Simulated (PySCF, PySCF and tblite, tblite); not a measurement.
**C4H9Br: conformers and averaged spectra**

Which conformers does C4H9Br (`CCCCBr`) populate, and what do their averaged NMR parameters look like?

Computed with tblite 0.8.0 (tight binding) and PySCF 2.14.0 (DFT, with response routines of our own); each step states its level. Atoms count from 0 throughout.

## (1) The starting structure

14 atoms, charge 0, multiplicity 1; geometry from: MMFF94s geometry.

Bonds of the start (Å): C0–C1 1.51, C0–H5 1.10, C0–H6 1.10, C0–H7 1.09, C1–C2 1.54, C1–H8 1.11, C1–H9 1.09, C2–C3 1.51, C2–H10 1.10, C2–H11 1.10, C3–Br4 1.93, C3–H12 1.11, C3–H13 1.10.

## (2) GFN2-xTB relaxation, conformer 1

The job: settings as JSON, then the geometry in Å.

```
{"job": {"xc": "GFN2-xTB", "basis": "xTB", "kind": "relax"}, "charge": 0, "multiplicity": 1}
C     -1.910900     0.359700    -0.143300
C     -0.481100     0.530200     0.299800
C      0.427900    -0.573900    -0.272700
C      1.857400    -0.477700     0.198600
Br     2.800900     0.989900    -0.632200
H     -2.547800     1.152300     0.284700
H     -1.997400     0.425900    -1.236400
H     -2.319000    -0.597300     0.183400
H     -0.433100     0.487400     1.405700
H     -0.126400     1.515000     0.008800
H      0.375000    -0.540400    -1.373400
H      0.012100    -1.548100     0.028600
H      1.923600    -0.336800     1.298300
H      2.418000    -1.386500    -0.071800
```

The run is started by

```
OMP_NUM_THREADS=1 python ens_run.py task.json out
```

The driver reads the study from task.json and runs its stages one after another.

The log of the run:

```text
step      E/eV     max force
  0    -469.11500    0.859
  1    -469.14481    0.286
  2    -469.14824    0.187
  3    -469.15102    0.115
  4    -469.15181    0.101
  5    -469.15272    0.079
  6    -469.15322    0.057
  7    -469.15358    0.048
  8    -469.15384    0.051
  9    -469.15415    0.055
 10    -469.15448    0.050
 11    -469.15479    0.043
 12    -469.15511    0.047
 13    -469.15549    0.055
 14    -469.15595    0.057
 15    -469.15640    0.055
 16    -469.15680    0.064
 17    -469.15717    0.065
 18    -469.15758    0.060
 19    -469.15799    0.052
 20    -469.15829    0.041
 21    -469.15849    0.039
 22    -469.15849    0.039
 23    -469.15858    0.034
 24    -469.15884    0.022
 25    -469.15889    0.021
 26    -469.15905    0.021
 27    -469.15912    0.022
 28    -469.15920    0.021
 29    -469.15926    0.016
 30    -469.15932    0.016
 31    -469.15936    0.017
 32    -469.15940    0.018
 33    -469.15944    0.015
 34    -469.15947    0.014
 35    -469.15949    0.015
 36    -469.15952    0.016
 37    -469.15955    0.016
 38    -469.15958    0.017
 39    -469.15962    0.014
 40    -469.15966    0.022
 41    -469.15971    0.026
 42    -469.15977    0.019
 43    -469.15982    0.018
 44    -469.15985    0.012
 45    -469.15987    0.009
 46    -469.15988    0.010
 47    -469.15989    0.009
 48    -469.15990    0.007
 49    -469.15991    0.004
 50    -469.15991    0.005
 51    -469.15992    0.006
 52    -469.15992    0.005
 53    -469.15992    0.004
 54    -469.15992    0.004
 55    -469.15993    0.005
 56    -469.15993    0.005
 57    -469.15993    0.004
```

The energy fell by 0.045 eV, and the atoms moved 0.06 Å (root mean square).

GFN2-xTB relaxation, conformer 2:

The job: settings as JSON, then the geometry in Å.

```
{"job": {"xc": "GFN2-xTB", "basis": "xTB", "kind": "relax"}, "charge": 0, "multiplicity": 1}
C     -1.959800    -0.082300     0.057200
C     -0.565500    -0.596700    -0.191600
C      0.488300     0.507800    -0.049900
C      1.880200    -0.014300    -0.303600
Br     3.173400     1.421100    -0.115200
H     -2.700400    -0.892400    -0.041500
H     -2.063200     0.347000     1.059400
H     -2.221800     0.702100    -0.664000
H     -0.503000    -1.049500    -1.181200
H     -0.348900    -1.399000     0.544000
H      0.412400     0.957300     0.944800
H      0.248800     1.306600    -0.769400
H      2.157300    -0.780900     0.448600
H      2.001400    -0.427200    -1.306800
```

The log of the run:

```text
step      E/eV     max force
  0    -469.12200    0.895
  1    -469.14741    0.150
  2    -469.14946    0.122
  3    -469.15152    0.065
  4    -469.15183    0.053
  5    -469.15226    0.040
  6    -469.15226    0.040
  7    -469.15235    0.029
  8    -469.15252    0.031
  9    -469.15257    0.031
 10    -469.15266    0.025
 11    -469.15272    0.017
 12    -469.15277    0.014
 13    -469.15279    0.013
 14    -469.15281    0.009
 15    -469.15283    0.009
 16    -469.15284    0.010
 17    -469.15285    0.008
 18    -469.15286    0.009
 19    -469.15287    0.008
 20    -469.15288    0.008
 21    -469.15289    0.008
 22    -469.15290    0.007
 23    -469.15291    0.009
 24    -469.15292    0.007
 25    -469.15292    0.004
 26    -469.15292    0.004
 27    -469.15293    0.004
 28    -469.15293    0.004
 29    -469.15293    0.004
 30    -469.15293    0.004
 31    -469.15294    0.005
 32    -469.15294    0.004
```

Relaxing gained 0.031 eV and moved the atoms by 0.02 Å on average (rms).

GFN2-xTB relaxation, conformer 3:

The job: settings as JSON, then the geometry in Å.

```
{"job": {"xc": "GFN2-xTB", "basis": "xTB", "kind": "relax"}, "charge": 0, "multiplicity": 1}
C     -1.596800    -0.403500     0.373700
C     -0.765300     0.684100    -0.292600
C      0.720200     0.635700     0.137700
C      1.422200    -0.615400    -0.332300
Br     3.310000    -0.520600     0.154700
H     -2.664200    -0.266600     0.107300
H     -1.305800    -1.396800     0.041200
H     -1.515600    -0.351000     1.469300
H     -1.167600     1.655400    -0.009500
H     -0.845800     0.592300    -1.368200
H      0.783000     0.738600     1.222700
H      1.207300     1.515400    -0.290200
H      1.033700    -1.519800     0.175700
H      1.383900    -0.748300    -1.411800
```

The log of the run:

```text
step      E/eV     max force
  0    -469.10391    0.790
  1    -469.12784    0.178
  2    -469.13038    0.130
  3    -469.13211    0.070
  4    -469.13261    0.054
  5    -469.13303    0.039
  6    -469.13303    0.039
  7    -469.13314    0.035
  8    -469.13335    0.027
  9    -469.13342    0.027
 10    -469.13364    0.035
 11    -469.13380    0.031
 12    -469.13394    0.032
 13    -469.13404    0.031
 14    -469.13415    0.029
 15    -469.13428    0.028
 16    -469.13439    0.025
 17    -469.13447    0.020
 18    -469.13451    0.015
 19    -469.13454    0.013
 20    -469.13456    0.014
 21    -469.13457    0.012
 22    -469.13459    0.011
 23    -469.13460    0.009
 24    -469.13462    0.009
 25    -469.13462    0.006
 26    -469.13463    0.005
 27    -469.13463    0.005
 28    -469.13464    0.007
 29    -469.13464    0.008
 30    -469.13465    0.007
 31    -469.13465    0.007
 32    -469.13466    0.007
 33    -469.13466    0.006
 34    -469.13467    0.005
 35    -469.13467    0.005
 36    -469.13467    0.005
 37    -469.13468    0.006
 38    -469.13468    0.005
 39    -469.13468    0.004
 40    -469.13469    0.005
 41    -469.13469    0.005
 42    -469.13469    0.007
 43    -469.13470    0.007
 44    -469.13471    0.010
 45    -469.13472    0.014
 46    -469.13474    0.013
 47    -469.13475    0.007
 48    -469.13475    0.005
 49    -469.13476    0.005
 50    -469.13476    0.005
 51    -469.13476    0.004
 52    -469.13476    0.004
 53    -469.13477    0.004
 54    -469.13477    0.006
 55    -469.13477    0.005
 56    -469.13477    0.004
 57    -469.13477    0.004
```

The energy fell by 0.031 eV, and the atoms moved 0.03 Å (root mean square).

## (3) GFN2-xTB relaxation, conformer 4

The job: settings as JSON, then the geometry in Å.

```
{"job": {"xc": "GFN2-xTB", "basis": "xTB", "kind": "relax"}, "charge": 0, "multiplicity": 1}
C     -1.472100     0.167400     0.745300
C     -0.770300     0.359300    -0.593000
C      0.504000    -0.509300    -0.725000
C      1.593200    -0.231200     0.280300
Br     2.413600     1.501100     0.014500
H     -0.889000     0.550900     1.577100
H     -2.427600     0.721700     0.737600
H     -1.695800    -0.880900     0.935400
H     -0.524100     1.411500    -0.724100
H     -1.462800     0.081900    -1.384400
H      0.887200    -0.375400    -1.745100
H      0.198600    -1.563400    -0.645600
H      1.236200    -0.268000     1.332000
H      2.408200    -0.966000     0.172900
```

The log of the run:

```text
step      E/eV     max force
  0    -469.09319    0.898
  1    -469.11952    0.290
  2    -469.12299    0.218
  3    -469.12594    0.140
  4    -469.12704    0.119
  5    -469.12834    0.116
  6    -469.12927    0.098
  7    -469.12998    0.085
  8    -469.13056    0.078
  9    -469.13123    0.092
 10    -469.13195    0.095
 11    -469.13266    0.076
 12    -469.13331    0.063
 13    -469.13398    0.068
 14    -469.13462    0.075
 15    -469.13509    0.057
 16    -469.13534    0.041
 17    -469.13550    0.038
 18    -469.13550    0.038
 19    -469.13557    0.031
 20    -469.13575    0.024
 21    -469.13580    0.023
 22    -469.13595    0.031
 23    -469.13604    0.032
 24    -469.13613    0.028
 25    -469.13621    0.024
 26    -469.13631    0.023
 27    -469.13639    0.023
 28    -469.13645    0.021
 29    -469.13651    0.024
 30    -469.13658    0.024
 31    -469.13664    0.020
 32    -469.13670    0.023
 33    -469.13676    0.028
 34    -469.13685    0.034
 35    -469.13694    0.028
 36    -469.13701    0.019
 37    -469.13704    0.014
 38    -469.13707    0.014
 39    -469.13710    0.018
 40    -469.13713    0.015
 41    -469.13716    0.013
 42    -469.13717    0.012
 43    -469.13719    0.015
 44    -469.13721    0.013
 45    -469.13723    0.009
 46    -469.13724    0.010
 47    -469.13725    0.008
 48    -469.13726    0.010
 49    -469.13727    0.009
 50    -469.13727    0.007
 51    -469.13728    0.008
 52    -469.13729    0.008
 53    -469.13730    0.008
 54    -469.13730    0.007
 55    -469.13731    0.007
 56    -469.13731    0.007
 57    -469.13732    0.008
 58    -469.13733    0.011
 59    -469.13734    0.012
 60    -469.13735    0.009
 61    -469.13736    0.006
 62    -469.13737    0.006
 63    -469.13737    0.004
 64    -469.13737    0.003
```

Relaxing gained 0.044 eV and moved the atoms by 0.06 Å on average (rms).

GFN2-xTB relaxation, conformer 5:

The job: settings as JSON, then the geometry in Å.

```
{"job": {"xc": "GFN2-xTB", "basis": "xTB", "kind": "relax"}, "charge": 0, "multiplicity": 1}
C      1.542100     0.337200    -0.798000
C      0.716200    -0.729500    -0.104300
C     -0.585700    -0.245800     0.522200
C     -1.638700     0.215100    -0.502400
Br    -1.527600     2.119600    -0.829700
H      1.035200     0.679300    -1.714500
H      1.701200     1.204700    -0.147000
H      2.518000    -0.054600    -1.080000
H      1.339300    -1.160900     0.711400
H      0.515600    -1.553600    -0.791600
H     -0.395900     0.533300     1.263700
H     -1.021200    -1.096200     1.070700
H     -1.556900    -0.304700    -1.444900
H     -2.642300     0.055500    -0.100500
```

The log of the run:

```text
step      E/eV     max force
  0    -469.04152    0.997
  1    -469.06708    0.235
  2    -469.07075    0.168
  3    -469.07497    0.105
  4    -469.07602    0.100
  5    -469.07736    0.079
  6    -469.07794    0.057
  7    -469.07840    0.048
  8    -469.07892    0.074
  9    -469.07977    0.097
 10    -469.08073    0.102
 11    -469.08156    0.076
 12    -469.08223    0.076
 13    -469.08292    0.069
 14    -469.08364    0.088
 15    -469.08416    0.062
 16    -469.08442    0.033
 17    -469.08442    0.033
 18    -469.08452    0.029
 19    -469.08478    0.020
 20    -469.08481    0.019
 21    -469.08493    0.022
 22    -469.08497    0.021
 23    -469.08502    0.019
 24    -469.08506    0.018
 25    -469.08511    0.020
 26    -469.08517    0.020
 27    -469.08523    0.021
 28    -469.08529    0.020
 29    -469.08536    0.022
 30    -469.08545    0.026
 31    -469.08553    0.024
 32    -469.08560    0.019
 33    -469.08564    0.016
 34    -469.08567    0.014
 35    -469.08570    0.012
 36    -469.08571    0.011
 37    -469.08573    0.010
 38    -469.08574    0.008
 39    -469.08575    0.010
 40    -469.08576    0.010
 41    -469.08577    0.009
 42    -469.08578    0.009
 43    -469.08579    0.008
 44    -469.08580    0.009
 45    -469.08581    0.010
 46    -469.08582    0.012
 47    -469.08584    0.011
 48    -469.08586    0.013
 49    -469.08588    0.013
 50    -469.08589    0.013
 51    -469.08591    0.012
 52    -469.08593    0.012
 53    -469.08594    0.011
 54    -469.08596    0.010
 55    -469.08597    0.009
 56    -469.08598    0.007
 57    -469.08599    0.008
 58    -469.08599    0.006
 59    -469.08600    0.005
 60    -469.08600    0.005
 61    -469.08600    0.004
 62    -469.08601    0.004
 63    -469.08601    0.004
```

Relaxing gained 0.044 eV and moved the atoms by 0.06 Å on average (rms).

## (4) DFT optimisation, start 1: PBE0-D3(BJ)/def2-SVP

The job: settings as JSON, then the geometry in Å.

```
{"job": {"kind": "geom", "xc": "PBE0", "basis": "def2-SVP", "d3": "d3bj", "grid": 1, "maxiter": 40}, "charge": 0, "multiplicity": 1}
C     -1.916553     0.378231    -0.150777
C     -0.469422     0.521568     0.301748
C      0.404451    -0.600814    -0.253189
C      1.850443    -0.496498     0.192576
Br     2.725313     1.088443    -0.549966
H     -2.523860     1.181155     0.259055
H     -1.982863     0.417821    -1.235743
H     -2.331009    -0.570741     0.183497
H     -0.425925     0.507201     1.393943
H     -0.080316     1.484824    -0.035613
H      0.356194    -0.595480    -1.344929
H      0.020721    -1.565534     0.092653
H      1.932573    -0.404586     1.275109
H      2.439577    -1.346064    -0.150529
```

The log of the run:

```text
step      E/eV     max force
  0    -74316.96542   0.9169
  1    -74316.99983   0.1824
  2    -74317.00062   0.0107
```

Run time: 19 s. Hardware: 1 thread of Arm Neoverse V2, shared host; peak memory 0.49 GiB.

Gain 0.035 eV; displacement 0.03 Å root mean square.

## (5) DFT optimisation, start 2: PBE0-D3(BJ)/def2-SVP

The job: settings as JSON, then the geometry in Å.

```
{"job": {"kind": "geom", "xc": "PBE0", "basis": "def2-SVP", "d3": "d3bj", "grid": 1, "maxiter": 40}, "charge": 0, "multiplicity": 1}
C     -1.973481    -0.082933     0.056015
C     -0.561383    -0.602856    -0.182541
C      0.472611     0.514796    -0.051606
C      1.873324    -0.014589    -0.290720
Br     3.203336     1.409822    -0.123412
H     -2.697074    -0.888253    -0.041303
H     -2.061033     0.339111     1.054488
H     -2.221962     0.691475    -0.665985
H     -0.497751    -1.040626    -1.181659
H     -0.336249    -1.391404     0.539527
H      0.412681     0.952468     0.947917
H      0.251284     1.303938    -0.774471
H      2.148573    -0.773411     0.441051
H      1.986446    -0.418012    -1.296479
```

The log of the run:

```text
step      E/eV     max force
  0    -74316.94666   0.7707
  1    -74316.97592   0.1652
  2    -74316.97663   0.0064
```

Run time: 18 s. Hardware: 1 thread of Arm Neoverse V2, shared host; peak memory 0.49 GiB.

Gain 0.030 eV; displacement 0.02 Å root mean square.

## (6) DFT optimisation, start 3: PBE0-D3(BJ)/def2-SVP

The job: settings as JSON, then the geometry in Å.

```
{"job": {"kind": "geom", "xc": "PBE0", "basis": "def2-SVP", "d3": "d3bj", "grid": 1, "maxiter": 40}, "charge": 0, "multiplicity": 1}
C     -1.607573    -0.400744     0.381890
C     -0.759843     0.672184    -0.292324
C      0.706454     0.647912     0.144203
C      1.419514    -0.606000    -0.326563
Br     3.318682    -0.543656     0.141334
H     -2.655089    -0.266679     0.123035
H     -1.309359    -1.397385     0.065848
H     -1.513242    -0.337509     1.463819
H     -1.168997     1.653923    -0.045043
H     -0.816686     0.554643    -1.377110
H      0.765201     0.713970     1.233351
H      1.214304     1.522694    -0.269957
H      1.028195    -1.504927     0.145933
H      1.377762    -0.708900    -1.410582
```

The log of the run:

```text
step      E/eV     max force
  0    -74316.92398   0.7148
  1    -74316.95497   0.1719
  2    -74316.95579   0.0073
```

Run time: 18 s. Hardware: 1 thread of Arm Neoverse V2, shared host; peak memory 0.49 GiB.

Gain 0.032 eV; displacement 0.03 Å root mean square.

(Part 1 of 3 ends here.)
